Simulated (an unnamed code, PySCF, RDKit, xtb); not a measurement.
# Which structure has the formula CH3BBrFSi?, part 2 of 2

Task: start from the formula CH3BBrFSi, draw up candidate structures, narrow them down in stages, and characterise the one that lies lowest at 1000 K.

xtb, the unnamed code and PySCF; isolated molecules. Earlier steps stand in the parts before.

### 11 c458a at MP2/def2-TZVPP

Input file input.yaml:

```yaml
crystal:
  periodic: [false, false, false]
  atoms:
    - {symbol: C, position_ang: [0.040617, 2.112807, 2.141172]}
    - {symbol: B, position_ang: [-0.402600, 0.656665, 2.081043]}
    - {symbol: Br, position_ang: [0.077564, 5.182189, 0.487931]}
    - {symbol: F, position_ang: [-0.134078, -0.184841, 3.085843]}
    - {symbol: Si, position_ang: [-0.385433, 3.051206, 0.768681]}
    - {symbol: H, position_ang: [-1.011001, 0.194648, 1.135062]}
    - {symbol: H, position_ang: [0.588859, 2.533181, 2.991601]}
    - {symbol: H, position_ang: [-1.123762, 2.530697, -0.402466]}
basis:
  gaussian: {orbitals: def2-TZVPP}
correlation: {method: mp2, frozen_orbitals: {C: 1, Br: 9, H: 0, Si: 5, F: 1, B: 1}}
```

Launch:

```bash
$ dft run input.yaml --threads 2 --pin off --max-ram 4350MiB --events-out events.jsonl --progress --plain --runs-dir runs
```

The program printed, shortened:

```text
Warning: RAYON_NUM_THREADS=2 ignored (pool sized by the plan → 2); use --threads N
Functional definition: HF
  name "HF"
[...]
1396 factors; integrals over basis functions are off by at most 8.8e-4 eV
[...]
mean field -82320.77082087 eV, -3025.2325286446 hartree, gradient 2.6e-6 eV, S^2 0.000000; 0 other end points of the search recorded, 0 dependent functions left out
17 core orbitals not correlated: weight in the atoms' cores, before any rotation towards them, 1.000 or more for the frozen orbitals, at most 0.000 for the correlated occupied ones
reference -82320.77082087 eV, -3025.2325286446 hartree; 19, 19 occupied and 189, 189 virtual orbitals, 1396 factors
second order -24.33587967 eV of doubles, -0.00000000 eV of singles
Total energy: -82345.10670054 eV, -3026.1268557269 hartree
```

Run time: 6.3 s. Hardware: 2 threads of Arm Neoverse V1, shared host.

### 12 c777a at CCSD(T)/def2-SVP

Input file input.yaml:

```yaml
crystal:
  periodic: [false, false, false]
  atoms:
    - {symbol: C, position_ang: [0.443423, -0.164448, 1.411309]}
    - {symbol: B, position_ang: [-0.853014, -0.408770, 2.167691]}
    - {symbol: Br, position_ang: [-2.563056, -0.479753, 1.258283]}
    - {symbol: F, position_ang: [-0.888344, -0.586691, 3.488645]}
    - {symbol: Si, position_ang: [1.965308, -0.100371, 2.221539]}
    - {symbol: H, position_ang: [0.419063, -0.024518, 0.325271]}
    - {symbol: H, position_ang: [3.252041, 0.136197, 1.517046]}
    - {symbol: H, position_ang: [2.098272, -0.277802, 3.687882]}
basis:
  gaussian: {orbitals: def2-SVP}
correlation: {method: ccsd_t, frozen_orbitals: {C: 1, Br: 9, H: 0, Si: 5, F: 1, B: 1}}
```

Launch:

```bash
$ dft run input.yaml --threads 2 --pin off --max-ram 4350MiB --events-out events.jsonl --progress --plain --runs-dir runs
```

The program printed, shortened:

```text
Warning: RAYON_NUM_THREADS=2 ignored (pool sized by the plan → 2); use --threads N
Functional definition: HF
  name "HF"
[...]
1043 factors; integrals over basis functions are off by at most 9.9e-4 eV
[...]
mean field -82303.94450636 eV, -3024.6141729914 hartree, gradient 3.5e-6 eV, S^2 0.000000; 0 other end points of the search recorded, 0 dependent functions left out
17 core orbitals not correlated: weight in the atoms' cores, before any rotation towards them, 1.000 or more for the frozen orbitals, at most 0.000 for the correlated occupied ones
reference -82303.94450636 eV, -3024.6141729914 hartree; 19, 19 occupied and 71, 71 virtual orbitals, 1043 factors
second order -19.60714993 eV of doubles, -0.00000000 eV of singles
cycle   1  -19.85957484 eV  change   -2.5e-1 eV  update   1.1e-1
[...]
cycle  10  -20.46623966 eV  change    2.5e-6 eV  update   1.5e-5
perturbative correction -0.59813231 eV, -0.0219809570 hartree
Total energy: -82325.00887833 eV, -3025.3882743834 hartree
```

Run time: 13 s. Hardware: 2 threads of Arm Neoverse V1, shared host.

### 13 The ranking

Energies in kcal/mol from c458a; G adds the thermal terms to the CCSD(T)/def2-SVP + MP2/def2-TZVPP - MP2/def2-SVP energy. The columns left of the relaxed level are at the tight-binding geometries.

| label | SMILES | spin | GFN2-xTB | HF/STO-3G | r2SCAN-D4/def2-SVP | r2SCAN-D4/def2-SVP, relaxed | HF/def2-SVP | MP2/def2-SVP | CCSD(T)/def2-SVP + MP2/def2-TZVPP - MP2/def2-SVP | G | share at equilibrium | T1 |
| --- | --- | --- | --- | --- | --- | --- | --- | --- | --- | --- | --- | --- |
| c458a | FB/C=[SiH]/Br | singlet | 0.0 | 0.0 | 0.0 | 0.0 | 0.0 | 0.0 | 0.0 | 0.0 | 38.1 % | 0.012 |
| c458b | FB/C=[SiH]/Br | singlet | -2.0 | 0.4 | 0.2 | 0.9 | 0.1 | 1.0 | 1.0 | 0.7 | 27.2 % | 0.013 |
| c921a | FB/C=[SiH]\Br | singlet | 0.4 | 0.7 | 0.5 | 1.5 | 1.2 | 1.5 | 1.4 | 1.4 | 18.9 % | 0.013 |
| c777a | FB(Br)C=[SiH2] | singlet | 0.4 | -3.5 | -1.5 | 0.6 | 0.7 | -0.1 | 2.3 | 1.8 | 15.8 % | 0.014 |

Lowest found: c458a, `FB/C=[SiH]/Br`, a singlet of point group Cs. Bond lengths: C1–B2 1.523 Å, B2–F4 1.338 Å, C1–Si5 1.716 Å, Br3–Si5 2.199 Å, B2–H6 1.216 Å, C1–H7 1.096 Å, Si5–H8 1.479 Å. Angles: C1–B2–F4 120.9°, B2–C1–Si5 114.8°, C1–Si5–Br3 125.4°, C1–B2–H6 122.7°, F4–B2–H6 116.5°, B2–C1–H7 122.9°, Si5–C1–H7 122.4°, C1–Si5–H8 124.4°, Br3–Si5–H8 110.2°.

```xyz
8

C     0.0406    2.1128    2.1412
B    -0.4026    0.6567    2.0810
Br    0.0776    5.1822    0.4879
F    -0.1341   -0.1848    3.0858
Si   -0.3854    3.0512    0.7687
H    -1.0110    0.1946    1.1351
H     0.5889    2.5332    2.9916
H    -1.1238    2.5307   -0.4025
```

### 14 Density, orbitals and dipole (PBE0/def2-TZVPD)

Input file input.yaml:

```yaml
crystal:
  periodic: [false, false, false]
  atoms:
    - {symbol: C, position_ang: [0.040617, 2.112807, 2.141172]}
    - {symbol: B, position_ang: [-0.402600, 0.656665, 2.081043]}
    - {symbol: Br, position_ang: [0.077564, 5.182189, 0.487931]}
    - {symbol: F, position_ang: [-0.134078, -0.184841, 3.085843]}
    - {symbol: Si, position_ang: [-0.385433, 3.051206, 0.768681]}
    - {symbol: H, position_ang: [-1.011001, 0.194648, 1.135062]}
    - {symbol: H, position_ang: [0.588859, 2.533181, 2.991601]}
    - {symbol: H, position_ang: [-1.123762, 2.530697, -0.402466]}
basis:
  gaussian: {orbitals: def2-TZVPD}
hamiltonian: {xc: {name: PBE0}}
output: {forces: true, orbitals: {seedname: orbitals}}
```

Launch:

```bash
$ dft run input.yaml --threads 2 --pin off --max-ram 4350MiB --events-out events.jsonl --progress --plain --runs-dir runs
```

The program printed, shortened:

```text
Warning: RAYON_NUM_THREADS=2 ignored (pool sized by the plan → 2); use --threads N
Functional definition: PBE0
  name "PBE0"
[...]
1457 factors; their error is unknown
[...]
mean field -82390.49464323 eV, -3027.7948318556 hartree, gradient 6.6e-5 eV, S^2 0.000000; 0 other end points of the search recorded, 0 dependent functions left out
[...]
reference -82390.49469027 eV, -3027.7948335843 hartree; 36, 36 occupied and 205, 205 virtual orbitals, 1457 factors
[...]
Atom 3 at    -0.134078    -0.184841     3.085843 Å, force    -0.029715     0.071466    -0.098779 eV/Å
Atom 4 at    -0.385433     3.051206     0.768681 Å, force     0.086186    -0.077728     0.214544 eV/Å
Atom 5 at    -1.011001     0.194648     1.135062 Å, force     0.135792     0.096571     0.214696 eV/Å
Atom 6 at     0.588859     2.533181     2.991601 Å, force    -0.179318    -0.121331    -0.287307 eV/Å
Atom 7 at    -1.123762     2.530697    -0.402466 Å, force     0.058742     0.041150     0.093423 eV/Å
Dipole moment:    -0.059422     0.457151    -0.374767 e Å
```

It took 11 s on 2 threads of Arm Neoverse V1, shared host; peak memory 0.75 GiB.

### 15 Frequencies after a tight-binding relaxation (GFN2-xTB)

Input file start.xyz:

```xyz
8
c458a
C      0.040617     2.112807     2.141172
B     -0.402600     0.656665     2.081043
Br     0.077564     5.182189     0.487931
F     -0.134078    -0.184841     3.085843
Si    -0.385433     3.051206     0.768681
H     -1.011001     0.194648     1.135062
H      0.588859     2.533181     2.991601
H     -1.123762     2.530697    -0.402466
```

Launch:

```bash
$ xtb start.xyz --gfn 2 --ohess tight
```

The program printed, shortened:

```text
[...]
         ::                     SUMMARY                     ::
         :::::::::::::::::::::::::::::::::::::::::::::::::::::
         :: total energy             -15.493473100725 Eh    ::
         :: gradient norm              0.000342284984 Eh/a0 ::
         :: HOMO-LUMO gap              2.612099995957 eV    ::
         ::.................................................::
         :: SCC energy               -15.602050569306 Eh    ::
         :: -> isotropic ES            0.056601619337 Eh    ::
         :: -> anisotropic ES          0.002540668627 Eh    ::
         :: -> anisotropic XC         -0.017135100396 Eh    ::
         :: -> dispersion             -0.005348873592 Eh    ::
         :: repulsion energy           0.108577468581 Eh    ::
         :: add. restraining           0.000000000000 Eh    ::
         :: total charge              -0.000000000000 e     ::
         :::::::::::::::::::::::::::::::::::::::::::::::::::::
[...]
          | TOTAL ENERGY              -15.493473100812 Eh   |
          | TOTAL ENTHALPY            -15.446178526356 Eh   |
          | TOTAL FREE ENERGY         -15.487003879610 Eh   |
          | GRADIENT NORM               0.000342629815 Eh/α |
[...]
```

### 16 Electronic excitations (TD-B3LYP/def2-SVPD)

An in-house driver calls PySCF's response routines at TD-B3LYP/def2-SVPD; it has no typed input.

The program printed:

```text
coarse grid: 36824 points
cycle   1  E = -3027.7379727684  dE = -6.237e-01  |g| = 6.643e-01  |ddm| = 4.020e+00
cycle   2  E = -3027.3411561392  dE =  3.968e-01  |g| = 1.312e+00  |ddm| = 2.243e+00
cycle   3  E = -3027.8476002754  dE = -5.064e-01  |g| = 1.131e-01  |ddm| = 1.702e+00
cycle   4  E = -3027.8509945375  dE = -3.394e-03  |g| = 8.628e-02  |ddm| = 2.783e-01
cycle   5  E = -3027.8528133725  dE = -1.819e-03  |g| = 1.822e-02  |ddm| = 9.211e-02
cycle   6  E = -3027.8528751644  dE = -6.179e-05  |g| = 6.435e-03  |ddm| = 2.477e-02
cycle   7  E = -3027.8528848364  dE = -9.672e-06  |g| = 1.172e-03  |ddm| = 8.428e-03
final grid: 75136 points
cycle   8  E = -3027.8529100609  dE =  8.121e-07  |g| = 2.042e-03  |ddm| = 5.617e-03
cycle   9  E = -3027.8529064414  dE =  3.620e-06  |g| = 3.975e-03  |ddm| = 7.144e-03
cycle  10  E = -3027.8529112993  dE = -4.858e-06  |g| = 3.188e-04  |ddm| = 4.736e-03
cycle  11  E = -3027.8529113225  dE = -2.321e-08  |g| = 3.194e-05  |ddm| = 3.961e-04
cycle  12  E = -3027.8529113227  dE = -2.083e-10  |g| = 9.697e-06  |ddm| = 3.572e-05
converged SCF energy = -3027.8529113227

Static polarisability (au): isotropic 80.899, principal 56.049 69.130 117.518

Singlet excitations
state   eV       nm        f      main configurations
  1   4.6804    264.9   0.27421   H->L 0.94
  2   4.9716    249.4   0.00925   H->L+1 0.99
  3   5.1729    239.7   0.00002   H-1->L 0.99
  4   5.7035    217.4   0.00019   H-2->L 0.99
  5   6.4685    191.7   0.07165   H-1->L+1 0.68, H-3->L 0.19
  6   6.5193    190.2   0.02416   H-3->L 0.76, H-1->L+1 0.17
  7   6.6155    187.4   0.00270   H->L+2 0.92
  8   6.6977    185.1   0.04723   H->L+4 0.79, H-4->L 0.12

Triplet excitations (Tamm-Dancoff, eV): 2.9838 4.5042 4.9550
```

The roots found:

| excited state | energy (eV) | strength |
| --- | --- | --- |
| 1 | 4.680 | 0.2742 |
| 2 | 4.972 | 0.0092 |
| 3 | 5.173 | 0.0000 |
| 4 | 5.704 | 0.0002 |
| 5 | 6.468 | 0.0717 |
| 6 | 6.519 | 0.0242 |
| 7 | 6.615 | 0.0027 |
| 8 | 6.698 | 0.0472 |

### 17 NMR shieldings (GIAO PBE0/pcSseg-1)

An in-house driver calls PySCF's response routines at GIAO PBE0/pcSseg-1; it has no typed input.

The program printed:

```text
coarse grid: 36824 points
cycle   1  E = -3027.3063596398  dE = -7.418e-01  |g| = 9.240e-01  |ddm| = 2.712e+00
cycle   2  E = -3027.0387238361  dE =  2.676e-01  |g| = 1.211e+00  |ddm| = 1.680e+00
cycle   3  E = -3027.3880332604  dE = -3.493e-01  |g| = 2.994e-01  |ddm| = 1.475e+00
cycle   4  E = -3027.4135925666  dE = -2.556e-02  |g| = 8.078e-02  |ddm| = 3.346e-01
cycle   5  E = -3027.4146016205  dE = -1.009e-03  |g| = 3.911e-02  |ddm| = 7.606e-02
cycle   6  E = -3027.4148928797  dE = -2.913e-04  |g| = 4.450e-03  |ddm| = 2.848e-02
cycle   7  E = -3027.4148956973  dE = -2.818e-06  |g| = 1.204e-03  |ddm| = 4.882e-03
final grid: 75136 points
cycle   8  E = -3027.4149378424  dE =  1.364e-07  |g| = 1.503e-03  |ddm| = 2.463e-03
cycle   9  E = -3027.4149371204  dE =  7.221e-07  |g| = 2.185e-03  |ddm| = 2.972e-03
cycle  10  E = -3027.4149382596  dE = -1.139e-06  |g| = 3.751e-04  |ddm| = 2.029e-03
cycle  11  E = -3027.4149382940  dE = -3.448e-08  |g| = 2.920e-05  |ddm| = 3.649e-04
cycle  12  E = -3027.4149382942  dE = -1.592e-10  |g| = 1.138e-05  |ddm| = 2.645e-05
converged SCF energy = -3027.4149382942

GIAO shielding tensors (ppm)
atom      isotropic    diamagn.    paramagn.     s11        s22        s33       span
  0 C       63.712     263.459    -199.748    -49.688     71.806    169.018    218.706
  1 B       57.351     193.264    -135.912     13.470     66.875     91.708     78.238
  2 Br    2388.428    3122.777    -734.349   2032.918   2478.087   2654.280    621.362
  3 F      224.554     466.208    -241.654     56.118    135.579    481.965    425.847
  4 Si     200.364     880.247    -679.883     -2.382    274.031    329.444    331.826
  5 H       26.297      32.509      -6.212     23.941     25.439     29.511      5.569
  6 H       25.257      27.753      -2.496     21.724     24.238     29.809      8.085
  7 H       24.796      29.000      -4.205     20.540     23.740     30.106      9.566
```

Isotropic shieldings, averaged over atoms that the bond graph makes equivalent (absolute, not shifts; non-relativistic, which misses 10 ppm and more beside bromine and heavier atoms):

| atoms | shielding (ppm) |
| --- | --- |
| C1 | 63.7 |
| B2 | 57.4 |
| Br3 | 2388.4 |
| F4 | 224.6 |
| Si5 | 200.4 |
| H6 | 26.30 |
| H7 | 25.26 |
| H8 | 24.80 |

### 18 The cation at the same geometry (PBE0/def2-TZVPD)

Changes to input.yaml since step 14:

```diff
@@ -13,3 +13,4 @@
   gaussian: {orbitals: def2-TZVPD}
-hamiltonian: {xc: {name: PBE0}}
-output: {forces: true, orbitals: {seedname: orbitals}}
+total_charge: 1
+magnetization: {spin_polarized: true, initial_magnetization: 1}
+hamiltonian: {xc: pbe0}
```

Launch:

```bash
$ dft run input.yaml --threads 2 --pin off --max-ram 4350MiB --events-out events.jsonl --progress --plain --runs-dir runs
```

The program printed, shortened:

```text
Warning: RAYON_NUM_THREADS=2 ignored (pool sized by the plan → 2); use --threads N
Functional definition: PBE0
  name "PBE0"
[...]
1457 factors; their error is unknown
[...]
mean field -82381.21246158 eV, -3027.4537179717 hartree, gradient 6.6e-5 eV, S^2 0.754461; 2 other end points of the search recorded, 0 dependent functions left out
reference -82381.21250354 eV, -3027.4537195138 hartree; 36, 35 occupied and 205, 206 virtual orbitals, 1457 factors
Total energy: -82381.21250354 eV, -3027.4537195138 hartree
```

Wall time 18 s (2 threads of Arm Neoverse V1, shared host); peak memory 0.93 GiB.

Difference from the parent: 9.28 eV.

### 19 The anion at the same geometry (PBE0/def2-TZVPD)

Changes to input.yaml since step 18:

```diff
@@ -13,4 +13,5 @@
   gaussian: {orbitals: def2-TZVPD}
-total_charge: 1
+total_charge: -1
 magnetization: {spin_polarized: true, initial_magnetization: 1}
 hamiltonian: {xc: pbe0}
+scf: {lower_state_search: off}
```

Launch:

```bash
$ dft run input.yaml --threads 2 --pin off --max-ram 4350MiB --events-out events.jsonl --progress --plain --runs-dir runs
```

The program printed, shortened:

```text
Warning: RAYON_NUM_THREADS=2 ignored (pool sized by the plan → 2); use --threads N
Functional definition: PBE0
  name "PBE0"
[...]
1457 factors; their error is unknown
[...]
mean field -82391.03093849 eV, -3027.8145403431 hartree, gradient 8.4e-6 eV, S^2 0.757104; 0 other end points of the search recorded, 0 dependent functions left out
reference -82391.03098983 eV, -3027.8145422298 hartree; 37, 36 occupied and 204, 205 virtual orbitals, 1457 factors
Total energy: -82391.03098983 eV, -3027.8145422298 hartree
Checks for a lower state left out: stability, starts, cluster_reference, orbital_swaps, neighbouring_geometries, increment
```

Run time: 10 s. Hardware: 2 threads of Arm Neoverse V1, shared host; peak memory 0.83 GiB.

Parent less the species with the added electron: 0.54 eV.

### 20 The triplet at the same geometry (PBE0/def2-TZVPD)

Changes to input.yaml since step 19:

```diff
@@ -12,6 +12,8 @@
 basis:
-  gaussian: {orbitals: def2-TZVPD}
-total_charge: -1
-magnetization: {spin_polarized: true, initial_magnetization: 1}
-hamiltonian: {xc: pbe0}
-scf: {lower_state_search: off}
+  gaussian:
+    orbitals: def2-TZVPD
+magnetization:
+  spin_polarized: true
+  initial_magnetization: 2
+hamiltonian:
+  xc: pbe0
```

Launch:

```bash
$ dft run input.yaml --threads 2 --pin off --max-ram 4350MiB --events-out events.jsonl --progress --plain --runs-dir runs
```

The program printed, shortened:

```text
Warning: RAYON_NUM_THREADS=2 ignored (pool sized by the plan → 2); use --threads N
Functional definition: PBE0
  name "PBE0"
[...]
1457 factors; their error is unknown
[...]
mean field -82387.55549082 eV, -3027.6868199967 hartree, gradient 5.2e-5 eV, S^2 2.010263; 0 other end points of the search recorded, 0 dependent functions left out
reference -82387.55553865 eV, -3027.6868217545 hartree; 37, 35 occupied and 204, 206 virtual orbitals, 1457 factors
Total energy: -82387.55553865 eV, -3027.6868217545 hartree
```

Run time: 15 s. Hardware: 2 threads of Arm Neoverse V1, shared host; peak memory 0.93 GiB.

It lies 2.94 eV above the singlet.

### 21 Summary of results

What follows sums up all 2 parts.

| quantity | value |
| --- | --- |
| lowest structure found | FB/C=[SiH]/Br, singlet, Cs |
| next finalist | FB/C=[SiH]/Br, singlet, 0.7 kcal/mol higher in G |
| share at equilibrium, among the finalists | 38.1 % |
| funnel | 94 starts, 77 minima at GFN2-xTB, 19 screening runs, 1 rescued, 6 relaxed, 4 ranked |
| harmonic wavenumbers, lowest and highest (r2SCAN-D4/def2-SVP) | 76 and 3192 cm⁻¹ |
| rotational constants, same geometry | 0.6692, 0.02298, 0.02222 cm⁻¹ |
| dipole moment (PBE0/def2-TZVPD) | 2.85 D |
| HOMO energy (PBE0/def2-TZVPD) | -7.46 eV |
| LUMO energy (PBE0/def2-TZVPD) | -2.20 eV |
| HOMO–LUMO gap (PBE0/def2-TZVPD) | 5.26 eV |
| lowest excitation (TD-B3LYP/def2-SVPD) | 4.68 eV (f = 0.274) |
| lowest triplet excitation, same level, Tamm-Dancoff | 2.98 eV |
| vertical ionisation energy | 9.28 eV |
| vertical electron affinity | 0.54 eV |
| vertical triplet less singlet | +2.94 eV |

The lowest structure found is `FB/C=[SiH]/Br`. The next finalist is drawn with the same bonds. At 0.7 kcal/mol the two aren't resolved. r2SCAN-D4/def2-SVP, relaxed and HF/def2-SVP already put its bonding pattern lowest among the structures in one piece; GFN2-xTB favours the singlet F/[SiH]=C/BBr (c892b, not a finalist); HF/STO-3G favours the singlet F/B=C\[SiH2]Br (c872a, not a finalist); r2SCAN-D4/def2-SVP and MP2/def2-SVP favour the singlet FB(Br)C=[SiH2]. 2 minima inside the window were never screened. Lowest found is not proven lowest: the search is finite, and each finalist counts with one conformer. Patterns outside the rules of the enumeration were met only by chance.
